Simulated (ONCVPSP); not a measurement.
# Phosphorus: generating and testing an ONCV potential

Aim: build the potential from the settings below, then test how well it stands in for the atom: other configurations, scattering, ghost states and the plane-wave cutoff that it needs.

Method: ONCVPSP 4.0.1, PBE, scalar-relativistic.

### Step 1. Starting point

The settings as typed:

| Property | Result |
| --- | --- |
| element | phosphorus (P, Z = 15) |
| type | optimised norm-conserving Vanderbilt (ONCV) |
| frozen core | [Ne] |
| valence charge | 5 |
| reference configuration | 3s2 3p1.5 (charge +1.5) |
| partial waves | 3s: rc 1.45 bohr, ncon 3, nbas 8, qcut 5.4 1/bohr, 2 projectors, debl 2.2 Ha; 3p: rc 1.35 bohr, ncon 5, nbas 8, qcut 5.6 1/bohr, 2 projectors, debl 1.7 Ha; d scattering state at 0.12 Ha: rc 1.30 bohr, ncon 4, nbas 7, qcut 6.4 1/bohr, local |
| local potential | the d channel |
| core correction | Teter function, fcfact 4, rcfact 1.3 |

The nodes and maxima of the atom's own shells, from an earlier all-electron run, set the scale for the radii.

All-electron outer shells of the reference configuration (PBE, scalar-relativistic, ld1.x):

```csv
shell,level (eV),outermost node (bohr),outermost maximum (bohr)
2s,-190.82,0.14,0.42
2p,-141.36,–,0.36
3s,-28.48,0.65,1.54
3p,-19.10,0.64,1.72
```

### Step 2. Generating the potential

Contents of P.dat:

```
# ATOM AND REFERENCE CONFIGURATION
# atsym  z   nc   nv     iexc    psfile
  P 15.00    3    2        4      upf
#
#   n    l    f
    1    0    2.00
    2    0    2.00
    2    1    6.00
    3    0    2.00
    3    1    1.50
#
# PSEUDOPOTENTIAL AND OPTIMIZATION
# lmax
    2
#
#   l,   rc,      ep,       ncon, nbas, qcut
    0    1.45    0.00    3    8    5.40
    1    1.35    0.00    5    8    5.60
    2    1.30    0.12    4    7    6.40
#
# LOCAL POTENTIAL
# lloc, lpopt,  rc(5),   dvloc0
    2    5    1.30    0.00
#
# VANDERBILT-KLEINMAN-BYLANDER PROJECTORs
# l, nproj, debl
    0    2    2.20
    1    2    1.70
    2    0    2.50
#
# MODEL CORE CHARGE
# icmod, fcfact, rcfact
    3    4.00    1.30
#
# LOG DERIVATIVE ANALYSIS
# epsh1, epsh2, depsh
   -3.00    5.00    0.02
#
# OUTPUT GRID
# rlmax, drl
    6.00    0.01
#
# TEST CONFIGURATIONS
# ncnf
    4
# nvcnf
#   n    l    f
    2
    3    0    2.00
    3    1    3.00
#
    2
    3    0    2.00
    3    1    2.00
#
    2
    3    0    2.00
    3    1    1.00
#
    2
    3    0    2.00
    3    1    2.50
#
```

Started as:

```
$ oncvpsp.x < P.dat > P.out
```

What the program wrote to P.out (without the consistency checks and plot data):

```text
ONCVPSP  (Optimized Norm-Conservinng Vanderbilt PSeudopotential)
scalar-relativistic version 4.0.1

#   n    l    f        energy (Ha)
    1    0    2.00    -7.7225226E+01
    2    0    2.00    -7.0123436E+00
    2    1    6.00    -5.1947256E+00
    3    0    2.00    -1.0465654E+00
    3    1    1.50    -7.0189427E-01

Reference configufation results
  iterations    25
  all-electron total energy (Ha)   -3.41239009D+02

Begin loop to  construct optimized pseudo wave functions
and semi-local pseudopoentials for all angular momenta

   Wellstate for l =  0  n =  5
     eigenvalue =   1.1534
     asymptotic potential =   1.6534
     half-point radius =  3.7807

Calculating optimized projector #   1

 for l=   0

    Fraction of norm inside rc  0.328388
    Optimizing pswf for qcut=   5.41 a_B^-1,  ecut=  14.65 Ha
    Residual kinetic energy error=  3.55D-05 Ha

    Energy error per electron        Cutoff
         Ha          eV             Ha
         0.01000     0.27211        7.76
         0.00100     0.02721       10.96
         0.00010     0.00272       13.54
         0.00001     0.00027       22.38

Calculating optimized projector #   2

 for l=   0

    Fraction of norm inside rc  0.076094
    Optimizing pswf for qcut=   5.41 a_B^-1,  ecut=  14.65 Ha
    Residual kinetic energy error=  1.40D-04 Ha

    Energy error per electron        Cutoff
         Ha          eV             Ha
         0.01000     0.27211        8.19
         0.00100     0.02721       11.45
         0.00010     0.00272       21.07
         0.00001     0.00027      122.29

   Wellstate for l =  1  n =  5
     eigenvalue =   0.9981
     asymptotic potential =   1.4981
     half-point radius =  4.3839

Calculating optimized projector #   1

 for l=   1

    Fraction of norm inside rc  0.181697
    Optimizing pswf for qcut=   5.60 a_B^-1,  ecut=  15.67 Ha
    Residual kinetic energy error=  6.80D-03 Ha

    Energy error per electron        Cutoff
         Ha          eV             Ha
         0.01000     0.27211        4.32
         0.00100     0.02721       84.53
         0.00010     0.00272      105.13
         0.00001     0.00027      117.21

Calculating optimized projector #   2

 for l=   1

    Fraction of norm inside rc  0.073706
    Optimizing pswf for qcut=   5.60 a_B^-1,  ecut=  15.67 Ha
    Residual kinetic energy error=  2.04D-02 Ha

    Energy error per electron        Cutoff
         Ha          eV             Ha
         0.01000     0.27211       25.16
         0.00100     0.02721      110.66
         0.00010     0.00272      138.99
         0.00001     0.00027      153.81

   Wellstate for l =  2  n =  4
     eigenvalue =   0.1200
     asymptotic potential =   0.6200
     half-point radius =  6.5950

Calculating optimized projector #   1

 for l=   2

    Fraction of norm inside rc  0.068541
    Optimizing pswf for qcut=   6.41 a_B^-1,  ecut=  20.56 Ha
    Residual kinetic energy error=  1.77D-03 Ha

    Energy error per electron        Cutoff
         Ha          eV             Ha
         0.01000     0.27211       13.54
         0.00100     0.02721       23.34
         0.00010     0.00272       85.51
         0.00001     0.00027      102.77

Construct Vanderbilt / Kleinmman-Bylander projectors

B matrix Hermiticity error, ll=   0
   1   2   -1.0145E-04

  Orthonormal projector coefficients  8.8621E+00  1.2893E+00

B matrix Hermiticity error, ll=   1
   1   2   -5.9005E-05

  Orthonormal projector coefficients -2.3899E+01  3.8079E+00

Model core correction analysis
  based on d2Exc/dn_idn_j

d2excae - all-electron derivatives

   -4.552203D-02   -4.017916D-02
   -4.017856D-02   -3.892505D-02

d2excps - pseudofunction derivatives with no core correction

   -4.898177D-02   -4.223284D-02
   -4.223497D-02   -4.042358D-02

rms 2nd derivative error    2.380223E-03

rmatch, rhocmatch    1.0534    1.0950

Teter function model core charge with specified parameters

d2excps - pseudofunction derivatives with core correction

   -4.611420D-02   -4.029084D-02
   -4.029284D-02   -3.884519D-02

rms 2nd derivative error    3.092666E-04

Pseudoatom total energy   -5.766800

Diagnostic tests using Vanderbilt-Kleinman-Bylander pseudopotentials
  1 or more projectors used as specified by nproj input data

   l    rcore       rmatch      e in        delta e   norm test  slope test

   0   1.4550312   1.4992091  -1.0465654  -0.0000057   1.0000120   0.9999757
   0   1.4550312   1.4992091   1.1534346   0.0001754   1.0006422   1.0006422

   1   1.3542428   1.3953606  -0.7018943   0.0000058   1.0000456   1.0000364
run_diag: lschvkbbe ERROR   2   2   1  60  9.98105736E-01  8.48295163E-01
   1   1.3542428   1.3953606   0.9981057  -0.1498106   0.1173220   0.1408782

   2   1.3064977   1.3461658   0.1200000   0.0000110   1.0000021   1.0000021

 Testing for bound ghosts
   n   l    E NL Schr. Eq   E Basis Diag.   E Cutoff

   1   0       -1.046571       -1.039852    122.98

       1                       -3.405007    163.57  WARNING - GHOST(-)
   2   1       -0.701888       -0.667808    163.57

 Testing for highly-localized positive-energy ghosts
       l    <radius>/rc     E Basis Diag.   E Cutoff

       0        0.221714        1.325851    122.98  WARNING - GHOST(+)

Test configuration 0

   n   l     f        eae           eps        diff
   1   0  2.0000  -77.22522648
   2   0  2.0000   -7.01234357
   2   1  6.0000   -5.19472563
   3   0  2.0000   -1.04656539   -1.04657110   -5.71D-06
   3   1  1.5000   -0.70189427   -0.70188845    5.82D-06

    Total energies and differences
      AE_ref= -3.41239009D+02  AE_tst= -3.41239009D+02  dif=  0.00D+00
      PS_ref= -5.76680048D+00  PS_tst= -5.76680048D+00  dif= -2.66D-15
      PSP excitation error=  2.66D-15

Test configuration 1

   n   l     f        eae           eps        diff
   1   0  2.0000  -76.59189075
   2   0  2.0000   -6.39406272
   2   1  6.0000   -4.57504848
   3   0  2.0000   -0.51336413   -0.51329843    6.57D-05
   3   1  3.0000   -0.20237180   -0.20238363   -1.18D-05

    Total energies and differences
      AE_ref= -3.41239009D+02  AE_tst= -3.41902143D+02  dif= -6.63D-01
      PS_ref= -5.76680048D+00  PS_tst= -6.43000400D+00  dif= -6.63D-01
      PSP excitation error=  7.01D-05

Test configuration 2

   n   l     f        eae           eps        diff
   1   0  2.0000  -76.99054902
   2   0  2.0000   -6.78485345
   2   1  6.0000   -4.96658816
   3   0  2.0000   -0.85579034   -0.85579716   -6.82D-06
   3   1  2.0000   -0.52239719   -0.52242592   -2.87D-05

    Total energies and differences
      AE_ref= -3.41239009D+02  AE_tst= -3.41544589D+02  dif= -3.06D-01
      PS_ref= -5.76680048D+00  PS_tst= -6.07240502D+00  dif= -3.06D-01
      PSP excitation error=  2.48D-05

Test configuration 3

   n   l     f        eae           eps        diff
   1   0  2.0000  -77.48150135
   2   0  2.0000   -7.25895834
   2   1  6.0000   -5.44219278
   3   0  2.0000   -1.24787342   -1.24779652    7.69D-05
   3   1  1.0000   -0.89209700   -0.89197308    1.24D-04

    Total energies and differences
      AE_ref= -3.41239009D+02  AE_tst= -3.40840950D+02  dif=  3.98D-01
      PS_ref= -5.76680048D+00  PS_tst= -5.36874704D+00  dif=  3.98D-01
      PSP excitation error=  6.34D-06

Test configuration 4

   n   l     f        eae           eps        diff
   1   0  2.0000  -76.77876559
   2   0  2.0000   -6.57800579
   2   1  6.0000   -4.75928111
   3   0  2.0000   -0.67726367   -0.67723805    2.56D-05
   3   1  2.5000   -0.35518017   -0.35520629   -2.61D-05

    Total energies and differences
      AE_ref= -3.41239009D+02  AE_tst= -3.41763421D+02  dif= -5.24D-01
      PS_ref= -5.76680048D+00  PS_tst= -6.29126416D+00  dif= -5.24D-01
      PSP excitation error=  5.20D-05
```

It took 3.3 s on 1 thread of Intel Xeon 6975P-C, shared host.

Partial waves on a coarse radial grid (AE all-electron, PS pseudo):

```csv
r (bohr),3p AE,3p PS,3s AE,3s PS
0.072,-0.0962,0.0058,0.1942,0.0089
0.145,-0.2335,0.0214,-0.0239,0.0202
0.217,-0.3190,0.0427,-0.2439,0.0356
0.290,-0.3438,0.0676,-0.3712,0.0574
0.362,-0.3181,0.0967,-0.3993,0.0861
0.435,-0.2561,0.1338,-0.3521,0.1232
0.507,-0.1730,0.1788,-0.2572,0.1678
0.580,-0.0767,0.2298,-0.1334,0.2207
0.652,0.0225,0.2789,0.0000,0.2792
0.725,0.1223,0.3220,0.1355,0.3435
0.798,0.2176,0.3584,0.2640,0.4106
0.870,0.3050,0.3921,0.3795,0.4775
0.942,0.3847,0.4298,0.4815,0.5429
1.015,0.4569,0.4752,0.5702,0.6055
1.088,0.5205,0.5257,0.6443,0.6626
1.160,0.5748,0.5757,0.7037,0.7120
1.232,0.6210,0.6210,0.7503,0.7533
1.305,0.6599,0.6598,0.7854,0.7861
1.378,0.6911,0.6910,0.8093,0.8094
1.450,0.7146,0.7146,0.8230,0.8229
1.522,0.7317,0.7317,0.8279,0.8279
1.595,0.7429,0.7429,0.8253,0.8253
1.668,0.7485,0.7485,0.8161,0.8161
1.740,0.7492,0.7492,0.8016,0.8016
1.812,0.7456,0.7456,0.7826,0.7826
1.885,0.7382,0.7381,0.7597,0.7597
```

Densities times 4π (e/bohr³); a dash where the program caps the true core:

```csv
r (bohr),pseudo valence,true core,model core
0.072,0.0401,–,4.342
0.217,0.1119,–,4.045
0.362,0.2201,–,3.507
0.507,0.4057,–,2.823
0.652,0.6411,–,2.104
0.798,0.832,–,1.44
0.942,0.9766,2.44,0.9066
1.088,1.092,0.8544,0.5135
1.232,1.129,0.305,0.262
1.378,1.067,0.1078,0.1154
1.522,0.9385,0.03897,0.04342
1.668,0.7809,0.01393,0.01262
1.812,0.6271,0.005073,0.002507
```

### Step 3. Transferability, from the output's test configurations

Excitation and ionisation energies from 3s2 3p1.5, with the error of the potential.

```csv
valence configuration,charge,ΔE all-electron (eV),error AE − PS (meV)
3s2 3p3,0,-18.045,+1.9
3s2 3p2,+1,-8.315,+0.7
3s2 3p1,+2,10.832,+0.2
3s2 3p2.5,+0.5,-14.270,+1.4
```

### Step 4. Does it scatter like the atom?

Taken from the files of the generation run. The phase is arctan(r·R′/R) of the radial function R, unwrapped, with energies in Ha. A pole is an energy at which the radial function vanishes at the test radius. The pseudo phase is shifted by a multiple of π to meet the all-electron one at the reference energy. Levels narrower than the energy grid can be missing from the poles. The last column is the largest difference on the grid between −0.5 and +0.5 Ha.

| channel | radius (bohr) | reference (Ha) | poles AE | poles PS | window around the reference with phases within 0.05 rad (Ha) | largest difference near zero (rad) |
| --- | --- | --- | --- | --- | --- | --- |
| s | 1.47 | -1.05 | 2.56 | 1.32, 2.58 | below 1.3 | 0.000 |
| p | 1.37 | -0.70 | 3.91 | 3.99 | above -2.9 | 0.000 |
| d | 1.32 | 0.12 | 3.58 | 3.89 | below 4.7 | 0.002 |

Phases (rad) along the scan:

```csv
E (Ha),d AE,d PS,s AE,s PS
-2.98,1.097,1.102,0.904,0.898
-2.54,1.038,1.043,0.723,0.718
-2.10,0.958,0.963,0.425,0.421
-1.66,0.842,0.848,-0.033,-0.035
-1.22,0.669,0.675,-0.535,-0.535
-0.78,0.400,0.404,-0.898,-0.898
-0.34,0.004,0.005,-1.119,-1.120
0.10,-0.450,-0.450,-1.258,-1.259
0.54,-0.817,-0.816,-1.352,-1.352
0.98,-1.062,-1.058,-1.420,-1.420
1.42,-1.221,-1.214,-1.472,-4.613
1.86,-1.331,-1.321,-1.515,-4.655
2.30,-1.411,-1.399,-1.551,-4.692
2.74,-1.475,-1.458,-1.584,-4.724
3.18,-1.528,-1.506,-1.616,-4.755
3.62,-1.575,-1.548,-1.647,-4.786
4.06,-1.619,-1.584,-1.680,-4.818
4.50,-1.664,-1.619,-1.717,-4.854
4.94,-1.712,-1.652,-1.761,-4.896
```

### Step 5. Convergence and ghost test

Read off the output, the cutoffs (Ha) at which the residual kinetic energy of the hardest occupied pseudo-wave falls to 1 and 0.1 mHa per electron: 85 Ha and 105 Ha.

The program's own ghost test: GHOST(-) flagged for p at -92.7 eV; GHOST(+) flagged for s at 36.1 eV.

Cutoff (Ha) at which the first wave of each channel reaches a given error (Ha per electron):

```csv
error,s,p,d
1.0e-02,7.8,4.3,13.5
3.2e-03,9.4,41.5,18.3
1.0e-03,11.0,84.5,23.3
3.2e-04,12.3,96.7,49.0
1.0e-04,13.5,105.1,85.5
3.2e-05,14.9,111.6,95.5
1.0e-05,22.4,117.2,102.8
```

### Step 6. Results

```
                                                quantity                  value
  cutoffs for 1 and 0.1 mHa per electron, occupied waves       85 Ha and 105 Ha
                                            bound ghosts         p at -92.65 eV
                                          GHOST(+) flags             s at 36 eV
                            largest test error (AE − PS)  +1.9 meV, for 3s2 3p3
largest phase difference near zero energy, channels read              0.002 rad
 rms error of d²Exc/dn², without and with the model core      2.38 and 0.31 mHa
```

What this shows: A bound ghost (p) makes it unfit for use: electrons can fall into a state that the atom doesn't have. By total energies transferability is very good: the largest error is 1.9 meV on 18.0 eV, for 3s2 3p3. Atomic tests can pass in spite of a ghost, since they solve only for the levels asked. The potential is very hard: the looser tolerance needs 85 Ha. At the looser tolerance the 3p wave is the slowest; 3s needs 11 Ha. Near zero energy the phases of the channels with partial waves agree within 0.002 rad. The program also flags highly localised states, GHOST(+) (s). These are tests on the free atom; a crystal test is still owed.
